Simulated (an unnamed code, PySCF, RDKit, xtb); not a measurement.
**BSiTeF: a search for the lowest isomer**

Given the formula BSiTeF and nothing else, which arrangement of the atoms is the most stable in the gas at 298.15 K, and what are its properties?

Plan: many cheap relaxations first (GFN2-xTB), then density-functional screening, relaxation at PBE-D3(BJ)/def2-SVP, vibrations and a final energy. The numbers are computed, not measured.

6 further runs of the same task are left out: 6 set aside as unsound or not needed.

## (1) Candidates

A program enumerates the bonding patterns with one Lewis structure each (two rings at most, one unusual centre or charged pair), with their diastereomers. O–O, O–halogen and N–halogen bonds and N–N–N chains are not drawn. That gives 12 candidates.

| label | SMILES | spin |
| --- | --- | --- |
| c039 | F[Te]1=[Si]=B1 | singlet |
| c050 | F[Si]B=[Te] | singlet |
| c177 | FB=[Te]=[Si] | triplet |
| c211 | F[Te]B=[Si] | singlet |
| c236 | B#[Te]#[Si]F | singlet |
| c293 | FB=[Te]=[Si] | singlet |
| c422 | FB=[Si]=[Te] | singlet |
| c501 | B#[Si][Te]F | singlet |
| c597 | [B+]=[Si-](F)=[Te] | singlet |
| c816 | F[Si]B=[Te] | triplet |
| c902 | F[Si]1=B[Te]1 | singlet |
| c995 | F[Te]B=[Si] | triplet |

Candidates are built by distance geometry, with a force field where one applies, in up to four conformers (letters a to d). 10 starts with atoms placed at random are added, to find patterns that the rules miss.

## (2) First filter: tight binding

All 33 starts are relaxed the same way. One of them, c816d (enumerated, embedded by distance geometry), in full:

start.xyz reads:

```xyz
4
c816d
B     -1.219857    -1.147023    -2.345350
F     -3.649254    -0.897222    -1.316543
Si    -2.271469    -0.089376    -1.956223
Te     0.763682    -1.837092    -2.932867
```

Command:

```console
$ xtb start.xyz --gfn 2 --opt --uhf 2
```

What it wrote, cut to the lines that bear on the results:

```text
* xtb version 6.7.1
[...]
          :  # basis functions                  28          :
[...]
          :  # electrons                        20          :
[...]
          :  Hamiltonian                  GFN2-xTB          :
[...]
          :  net charge                          0          :
          :  unpaired electrons                  2          :
[...]
   *** convergence criteria satisfied after 20 iterations ***
[...]
   *** GEOMETRY OPTIMIZATION CONVERGED AFTER 23 ITERATIONS ***
[...]
   *** convergence criteria satisfied after 3 iterations ***
[...]
         ::                     SUMMARY                     ::
         :::::::::::::::::::::::::::::::::::::::::::::::::::::
         :: total energy             -10.714205989001 Eh    ::
         :: gradient norm              0.000161697257 Eh/a0 ::
         :: HOMO-LUMO gap              1.473905930958 eV    ::
         ::.................................................::
         :: SCC energy               -10.769070220298 Eh    ::
         :: -> isotropic ES            0.028105379109 Eh    ::
         :: -> anisotropic ES          0.000272067791 Eh    ::
         :: -> anisotropic XC         -0.006418969815 Eh    ::
         :: -> dispersion             -0.002904636040 Eh    ::
         :: repulsion energy           0.054864231298 Eh    ::
         :: add. restraining           0.000000000000 Eh    ::
         :: total charge               0.000000000000 e     ::
         :::::::::::::::::::::::::::::::::::::::::::::::::::::
[...]
        11        1.0000           -0.2689058              -7.3173 (HOMO)
        12                         -0.2147408              -5.8434 (LUMO)
[...]
     #   Z          covCN         q      C6AA      α(0)
     1   5 B        1.926     0.036    42.992    13.798
     2   9 F        0.704    -0.271    12.007     4.092
     3  14 Si       1.668     0.326   188.622    29.202
     4  52 Te       0.975    -0.091   435.932    38.911
[...]
     #   Z sym  total        # sym  WBO       # sym  WBO       # sym  WBO
 ---------------------------------------------------------------------------
     1   5 B    3.617 --     4 Te   1.930     3 Si   1.608
     2   9 F    1.195 --     3 Si   1.116
     3  14 Si   3.087 --     1 B    1.608     2 F    1.116     4 Te   0.364
     4  52 Te   2.294 --     1 B    1.930     3 Si   0.364
 ---------------------------------------------------------------------------
[...]
molecular dipole:
                 x           y           z       tot (Debye)
 q only:        0.362      -0.022       0.088
   full:       -0.431       0.216       0.460       1.693
molecular quadrupole (traceless):
[...]
          | TOTAL ENERGY              -10.714205989001 Eh   |
          | GRADIENT NORM               0.000161697257 Eh/α |
          | HOMO-LUMO GAP               1.473905930958 eV   |
           -------------------------------------------------
[...]
```

## (3) Distinct minima at GFN2-xTB

32 of the 33 relaxations converged; 18 ended on a minimum already found. 14 distinct structures remain:

| label | start | SMILES after | spin | energy (kcal/mol) | note |
| --- | --- | --- | --- | --- | --- |
| c204 | random | [F][B]1[Si][Te]1 ‡ | singlet | 0.0 |  |
| c597a | drawn and random | F[Si]B=[Te] | singlet | 8.2 | bonds changed |
| c422a | drawn | FB=[Si]=[Te] | singlet | 20.4 |  |
| c816d | drawn | F[Si]B=[Te] | triplet | 30.0 |  |
| c816c | drawn | F[Si]B=[Te] | triplet | 31.8 |  |
| c177b | drawn | FB([Si])[Te] | triplet | 34.2 | bonds changed |
| c211a | drawn and random | F[Te]B=[Si] | singlet | 46.3 |  |
| c211b | drawn | F[Te]B=[Si] | singlet | 46.3 |  |
| c236a | drawn | [B][Te][Si][F] ‡ | singlet | 51.1 |  |
| c177a | drawn | [F][B][Te][Si] ‡ | triplet | 52.4 |  |
| c995a | drawn | F[Te]B=[Si] | triplet | 65.1 |  |
| c995d | drawn | F[Te]B=[Si] | triplet | 67.8 |  |
| c995c | drawn | F[Te]B=[Si] | triplet | 69.1 |  |
| c501a | drawn | B#[Si][Te]F | singlet | 84.5 |  |

‡ marks the bonded skeleton alone, with all bonds drawn single: no Lewis structure was assigned that passes a check against the bond lengths.

GFN2-xTB has no spin polarisation, so it can't rank spin states and is rough for open shells.

## (4) Single points on the low minima

A choice of the minima (the low ones first, few conformers of a pattern, up to a cap) and the lowest that fell apart get a single point at r2SCAN-D4/def2-SVP on the tight-binding geometry, and one at HF/STO-3G for comparison. The lowest singlets are also tried as triplets at the same geometry (label ending in t). The first, c204:

input.yaml reads:

```yaml
basis:
  gaussian:
    orbitals: def2-SVP
crystal:
  periodic: [false, false, false]
  atoms:
    - {symbol: B, position_ang: [0.012690, 0.558151, -0.222079]}
    - {symbol: F, position_ang: [-0.957372, 1.339737, -0.727038]}
    - {symbol: Si, position_ang: [0.473097, -1.009245, 0.816836]}
    - {symbol: Te, position_ang: [2.111375, 0.644246, -0.324579]}
hamiltonian:
  xc: r2scan
  dispersion: d4
scf:
  lower_state_search: off
output: {orbitals: {seedname: orbitals}}
```

Command:

```console
$ dft run input.yaml --threads 1 --pin off --max-ram 2610MiB --events-out events.jsonl --progress --plain --runs-dir runs
```

What it wrote, cut to the lines that bear on the results:

```text
Warning: RAYON_NUM_THREADS=1 ignored (pool sized by the plan → 1); use --threads N
Functional definition: r2SCAN
  name "r2SCAN"
[...]
818 factors; their error is unknown
[...]
mean field -18559.94572444 eV, -682.0654249899 hartree, gradient 6.3e-7 eV, S^2 0.000000; 0 other end points of the search recorded, 0 dependent functions left out
reference -18559.94573193 eV, -682.0654252655 hartree; 26, 26 occupied and 46, 46 virtual orbitals, 818 factors
Total energy: -18559.97280064 eV, -682.0664200222 hartree
Checks for a lower state left out: stability, starts, cluster_reference, orbital_swaps, neighbouring_geometries, increment
```

Wall time 3.9 s (1 thread of Intel Xeon at 2.50GHz (Skylake/Cascade Lake), shared host).

Relative energies in kcal/mol, each column from its lowest structure that stays in one piece:

| label | SMILES | spin | GFN2-xTB | HF/STO-3G | r2SCAN-D4/def2-SVP |
| --- | --- | --- | --- | --- | --- |
| c204 | [F][B]1[Si][Te]1 ‡ | singlet | 0.0 | 0.0 | 0.0 |
| c204t | [F][B]1[Si][Te]1 ‡ | triplet | – | – | 24.6 |
| c597a | F[Si]B=[Te] | singlet | 8.2 | 59.4 | 33.8 |
| c177b | FB([Si])[Te] | triplet | 34.2 | 40.2 | 37.1 |
| c422at | FB=[Si]=[Te] | triplet | – | – | 37.2 |
| c422a | FB=[Si]=[Te] | singlet | 20.4 | 70.5 | 41.5 |
| c816c | F[Si]B=[Te] | triplet | 31.8 | 72.7 | 45.3 |
| c816d | F[Si]B=[Te] | triplet | 30.0 | 86.4 | 50.3 |

‡ marks the bonded skeleton alone, with all bonds drawn single: no Lewis structure was assigned that passes a check against the bond lengths.

## (5) A second chance for lost patterns

Some ordinary bonding patterns rearranged or fell apart under GFN2-xTB. Their starts are relaxed at r2SCAN-D4/def2-SVP instead (label ending in r). The first, c039ar:

input.yaml reads:

```yaml
crystal:
  periodic: [false, false, false]
  atoms:
    - {symbol: B, position_ang: [-2.019795, 1.712129, 1.032858]}
    - {symbol: F, position_ang: [-4.137879, -1.285427, 0.977797]}
    - {symbol: Si, position_ang: [-2.651977, 0.937766, -0.364835]}
    - {symbol: Te, position_ang: [-3.512720, 0.474541, 1.696352]}
basis:
  gaussian: {orbitals: def2-SVP}
hamiltonian: {xc: r2scan, dispersion: d4}
scf: {lower_state_search: "off"}
relax: {f_tol: 0.01}
output: {orbitals: {seedname: orbitals}}
```

Command:

```console
$ dft run input.yaml --threads 1 --pin off --max-ram 2610MiB --events-out events.jsonl --progress --plain --runs-dir runs
```

What it wrote, cut to the lines that bear on the results:

```text
Warning: RAYON_NUM_THREADS=1 ignored (pool sized by the plan → 1); use --threads N
[...]
[... 2 set-up lines as earlier in the session ...]
[...]
818 factors; their error is unknown
[...]
mean field -18554.06642775 eV, -681.8493648220 hartree, gradient 6.8e-6 eV, S^2 0.000000; 0 other end points of the search recorded, 0 dependent functions left out
[...]
reference -18554.06643529 eV, -681.8493650991 hartree; 26, 26 occupied and 46, 46 virtual orbitals, 818 factors
relax step   1: F+E_penalty+E_count = -18554.09657262 eV  Δ(F+E_penalty+E_count) = +0.000e0 eV  max|allowed force component| = 8.861e0 eV/Å  Δτ_max = 0.0000 Å  (18 SCF iters, accepted)
[...]
relax step   4: F+E_penalty+E_count = -18555.78598393 eV  Δ(F+E_penalty+E_count) = -4.984e-2 eV  max|allowed force component| = 3.872e-1 eV/Å  Δτ_max = 0.0658 Å  (22 SCF iters, accepted)
[...]
relax step  11: F+E_penalty+E_count = -18555.93853883 eV  Δ(F+E_penalty+E_count) = -2.516e-4 eV  max|allowed force component| = 1.344e-2 eV/Å  Δτ_max = 0.0190 Å  (21 SCF iters, accepted)
[...]
relax step  12: F+E_penalty+E_count = -18555.93855830 eV  Δ(F+E_penalty+E_count) = -1.947e-5 eV  max|allowed force component| = 2.095e-3 eV/Å  Δτ_max = 0.0047 Å  (24 SCF iters, accepted)
Total energy: -18555.93856602 eV, -681.9181646345 hartree
Atom 0 at    -2.030904     1.057390     0.942742 Å, force     0.000686    -0.000895     0.000189 eV/Å
Atom 1 at    -3.980334    -1.462268     1.566302 Å, force     0.000982    -0.001062    -0.000639 eV/Å
Atom 2 at    -2.435561     1.708979    -0.740927 Å, force    -0.000115    -0.000138    -0.000410 eV/Å
Atom 3 at    -3.875573     0.534909     1.574055 Å, force    -0.001553     0.002095     0.000859 eV/Å
Dipole moment:    -0.089278     0.510507     0.098640 e Å
Checks for a lower state left out: stability, starts, cluster_reference, orbital_swaps, neighbouring_geometries, increment
```

Wall time 51 s (1 thread of Intel Xeon at 2.50GHz (Skylake/Cascade Lake), shared host).

Energies at r2SCAN-D4/def2-SVP after that relaxation, from the lowest structure of the screen (which was not relaxed at this level):

| label | SMILES | spin | energy (kcal/mol) |
| --- | --- | --- | --- |
| c039ar | [F][Te]1[B][Si]1 ‡ | singlet | 93.0 |

‡ marks the bonded skeleton alone, with all bonds drawn single: no Lewis structure was assigned that passes a check against the bond lengths.

## (6) Third filter: density-functional geometries

3 candidates are relaxed at PBE-D3(BJ)/def2-SVP (chosen among the lowest in one piece, with other spins of them). The first, c204:

input.yaml reads:

```yaml
crystal:
  periodic: [false, false, false]
  atoms:
    - {symbol: B, position_ang: [0.012690, 0.558151, -0.222079]}
    - {symbol: F, position_ang: [-0.957372, 1.339737, -0.727038]}
    - {symbol: Si, position_ang: [0.473097, -1.009245, 0.816836]}
    - {symbol: Te, position_ang: [2.111375, 0.644246, -0.324579]}
basis:
  gaussian:
    orbitals: def2-SVP
hamiltonian:
  xc: {name: PBE}
  dispersion: d3bj
scf:
  lower_state_search: "off"
relax:
  f_tol: 0.003
```

Command:

```console
$ dft run input.yaml --threads 1 --pin off --max-ram 2610MiB --events-out events.jsonl --progress --plain --runs-dir runs
```

What it wrote, cut to the lines that bear on the results:

```text
Warning: RAYON_NUM_THREADS=1 ignored (pool sized by the plan → 1); use --threads N
[...]
Functional definition: PBE
  name "PBE"
[...]
818 factors; their error is unknown
[...]
mean field -18551.83959638 eV, -681.7675302784 hartree, gradient 4.6e-6 eV, S^2 0.000000; 0 other end points of the search recorded, 0 dependent functions left out
[...]
reference -18551.83962386 eV, -681.7675312884 hartree; 26, 26 occupied and 46, 46 virtual orbitals, 818 factors
relax step   1: F+E_penalty+E_count = -18551.95707712 eV  Δ(F+E_penalty+E_count) = +0.000e0 eV  max|allowed force component| = 1.744e0 eV/Å  Δτ_max = 0.0000 Å  (17 SCF iters, accepted)
[...]
relax step   5: F+E_penalty+E_count = -18552.03854347 eV  Δ(F+E_penalty+E_count) = -3.744e-5 eV  max|allowed force component| = 1.951e-2 eV/Å  Δτ_max = 0.0034 Å  (22 SCF iters, accepted)
[...]
relax step   6: F+E_penalty+E_count = -18552.03855837 eV  Δ(F+E_penalty+E_count) = -1.489e-5 eV  max|allowed force component| = 1.610e-3 eV/Å  Δτ_max = 0.0011 Å  (13 SCF iters, accepted)
Total energy: -18552.03858624 eV, -681.7748430209 hartree
Atom 0 at    -0.055218     0.565607    -0.226936 Å, force    -0.000690     0.001592     0.000026 eV/Å
Atom 1 at    -0.966470     1.369508    -0.746144 Å, force     0.001308    -0.001610     0.000451 eV/Å
Atom 2 at     0.524765    -1.021365     0.824269 Å, force     0.000123     0.000429    -0.000600 eV/Å
Atom 3 at     2.136713     0.619140    -0.308049 Å, force    -0.000741    -0.000410     0.000123 eV/Å
Dipole moment:     0.045928     0.020269    -0.014586 e Å
Checks for a lower state left out: stability, starts, cluster_reference, orbital_swaps, neighbouring_geometries, increment
```

Wall time 15 s (1 thread of Intel Xeon at 2.50GHz (Skylake/Cascade Lake), shared host).

Energy change by step (eV): 0.0000, -0.0673, -0.0811, -0.0814, -0.0815, -0.0815.

After the run. Bond lengths: B1–F2 1.321 Å, B1–Si3 1.990 Å, B1–Te4 2.194 Å, Si3–Te4 2.564 Å. Angles: F2–B1–Si3 153.3°, F2–B1–Te4 131.3°, Si3–B1–Te4 75.4°, B1–Si3–Te4 55.9°, B1–Te4–Si3 48.7°.

## (7) After refinement

| label | spin | r2SCAN-D4/def2-SVP (kcal/mol) | PBE-D3(BJ)/def2-SVP, relaxed (kcal/mol) | time |
| --- | --- | --- | --- | --- |
| c204 | singlet | 0.0 | 0.0 | 15 s |
| c204t | triplet | 24.6 | 24.9 | 40 s |
| c597a | singlet | 33.8 | 31.6 | 23 s |

c204: Bond lengths: B1–F2 1.321 Å, B1–Si3 1.990 Å, B1–Te4 2.194 Å, Si3–Te4 2.564 Å. Angles: F2–B1–Si3 153.3°, F2–B1–Te4 131.3°, Si3–B1–Te4 75.4°, B1–Si3–Te4 55.9°, B1–Te4–Si3 48.7°.

c204t: Bond lengths: B1–F2 1.310 Å, B1–Si3 1.904 Å, B1–Te4 2.343 Å, Si3–Te4 2.542 Å. Angles: F2–B1–Si3 160.0°, F2–B1–Te4 127.3°, Si3–B1–Te4 72.7°, B1–Si3–Te4 61.7°, B1–Te4–Si3 45.6°.

c597a: Bond lengths: B1–Si3 2.059 Å, F2–Si3 1.659 Å, B1–Te4 1.972 Å. Angles: B1–Si3–F2 99.1°, Si3–B1–Te4 166.9°.

## (8) Vibrations and thermal terms

The lowest few in one piece go on as finalists. Harmonic vibrations at PBE-D3(BJ)/def2-SVP test each finalist and give the zero-point energy and the thermal terms. The first, c204:

input.yaml reads:

```yaml
crystal:
  periodic: [false, false, false]
  atoms:
    - {symbol: B, position_ang: [-0.055218, 0.565607, -0.226936]}
    - {symbol: F, position_ang: [-0.966470, 1.369508, -0.746144]}
    - {symbol: Si, position_ang: [0.524765, -1.021365, 0.824269]}
    - {symbol: Te, position_ang: [2.136713, 0.619140, -0.308049]}
basis:
  gaussian:
    orbitals: def2-SVP
hamiltonian:
  xc: {name: PBE}
  dispersion: d3bj
scf:
  lower_state_search: "off"
phonons: {}
```

Command:

```console
$ dft run input.yaml --threads 1 --pin off --max-ram 2610MiB --events-out events.jsonl --progress --plain --runs-dir runs
```

What it wrote, cut to the lines that bear on the results:

```text
Warning: RAYON_NUM_THREADS=1 ignored (pool sized by the plan → 1); use --threads N
[... 2 set-up lines as earlier in the session ...]
[...]
818 factors; their error is unknown
[...]
mean field -18551.92171154 eV, -681.7705479548 hartree, gradient 1.9e-6 eV, S^2 0.000000; 0 other end points of the search recorded, 0 dependent functions left out
[...]
reference -18551.92173926 eV, -681.7705489736 hartree; 26, 26 occupied and 46, 46 virtual orbitals, 818 factors
[...]
818 factors; their error is unknown
mean field -18551.92162298 eV, -681.7705447002 hartree, gradient 1.6e-6 eV, S^2 0.000000; 0 other end points of the search recorded, 0 dependent functions left out
[...]
reference -18551.92165069 eV, -681.7705457187 hartree; 26, 26 occupied and 46, 46 virtual orbitals, 818 factors
[...]
818 factors; their error is unknown
[...]
818 factors; their error is unknown
[...]
mean field -18551.92170565 eV, -681.7705477385 hartree, gradient 2.5e-6 eV, S^2 0.000000; 0 other end points of the search recorded, 0 dependent functions left out
[...]
reference -18551.92173337 eV, -681.7705487573 hartree; 26, 26 occupied and 46, 46 virtual orbitals, 818 factors
Total energy: -18552.03861269 eV, -681.7748439930 hartree
Atom 0 at    -0.055218     0.565607    -0.226936 Å, force    -0.000742     0.001735    -0.000065 eV/Å
Atom 1 at    -0.966470     1.369508    -0.746144 Å, force     0.001340    -0.001767     0.000553 eV/Å
Atom 2 at     0.524765    -1.021365     0.824269 Å, force     0.000064     0.000459    -0.000619 eV/Å
Atom 3 at     2.136713     0.619140    -0.308049 Å, force    -0.000661    -0.000427     0.000131 eV/Å
Dipole moment:     0.045930     0.020273    -0.014588 e Å
Vibrations: 227.30 297.36 328.79 457.26 570.74 1348.07 cm⁻¹, zero-point energy 0.200205 eV
Checks for a lower state left out: stability, starts, cluster_reference, orbital_swaps, neighbouring_geometries, increment
```

Run time: 48 s. Hardware: 1 thread of Intel Xeon at 2.50GHz (Skylake/Cascade Lake), shared host.

## (9) Thermal terms of the finalists

At 298.15 K and 1 atm, ideal gas, rigid rotor and harmonic oscillator:

| label | SMILES | spin | point group | lowest mode (cm⁻¹) | zero-point (kcal/mol) | G − E (kcal/mol) |
| --- | --- | --- | --- | --- | --- | --- |
| c204 | [F][B]1[Si][Te]1 ‡ | singlet | Cs | 227 | 4.6 | -14.2 |
| c204t | [F][B]1[Si][Te]1 ‡ | triplet | Cs | 171 | 4.4 | -15.3 |
| c597a | F[Si]B=[Te] | singlet | Cs | 67 | 3.7 | -16.3 |

‡ marks the bonded skeleton alone, with all bonds drawn single: no Lewis structure was assigned that passes a check against the bond lengths.

## (10) Last filter: a higher level

Each finalist gets a single point at CCSD(T)/def2-TZVPP.

c204, CCSD(T)/def2-TZVPP:

input.yaml: that of step 8 with these lines changed.

```diff
@@ -8,9 +8,3 @@
 basis:
-  gaussian:
-    orbitals: def2-SVP
-hamiltonian:
-  xc: {name: PBE}
-  dispersion: d3bj
-scf:
-  lower_state_search: "off"
-phonons: {}
+  gaussian: {orbitals: def2-TZVPP}
+correlation: {method: ccsd_t, frozen_orbitals: {B: 1, Te: 4, F: 1, Si: 5}}
```

Command:

```console
$ dft run input.yaml --threads 1 --pin off --max-ram 2610MiB --events-out events.jsonl --progress --plain --runs-dir runs
```

What it wrote, cut to the lines that bear on the results:

```text
Warning: RAYON_NUM_THREADS=1 ignored (pool sized by the plan → 1); use --threads N
Functional definition: HF
  name "HF"
[...]
1136 factors; integrals over basis functions are off by at most 8.3e-4 eV
[...]
mean field -18507.68313985 eV, -680.1448104312 hartree, gradient 2.3e-6 eV, S^2 0.000000; 0 other end points of the search recorded, 0 dependent functions left out; unrestricted orbitals would lower it
11 core orbitals not correlated: weight in the atoms' cores, before any rotation towards them, 1.000 or more for the frozen orbitals, at most 0.000 for the correlated occupied ones
reference -18507.68313985 eV, -680.1448104312 hartree; 15, 15 occupied and 128, 128 virtual orbitals, 1136 factors
second order -24.52628455 eV of doubles, -0.00000000 eV of singles
cycle   1  -23.25856098 eV  change     1.3e0 eV  update   1.4e-1
[...]
cycle  10  -24.04647999 eV  change   -3.2e-5 eV  update   3.7e-5
perturbative correction -0.96171437 eV, -0.0353423514 hartree
Total energy: -18532.69133421 eV, -681.0638446228 hartree
```

Wall time 1.7 min (1 thread of Intel Xeon at 2.50GHz (Skylake/Cascade Lake), shared host); peak memory 1.2 GiB.

[end of part 1 of 2]
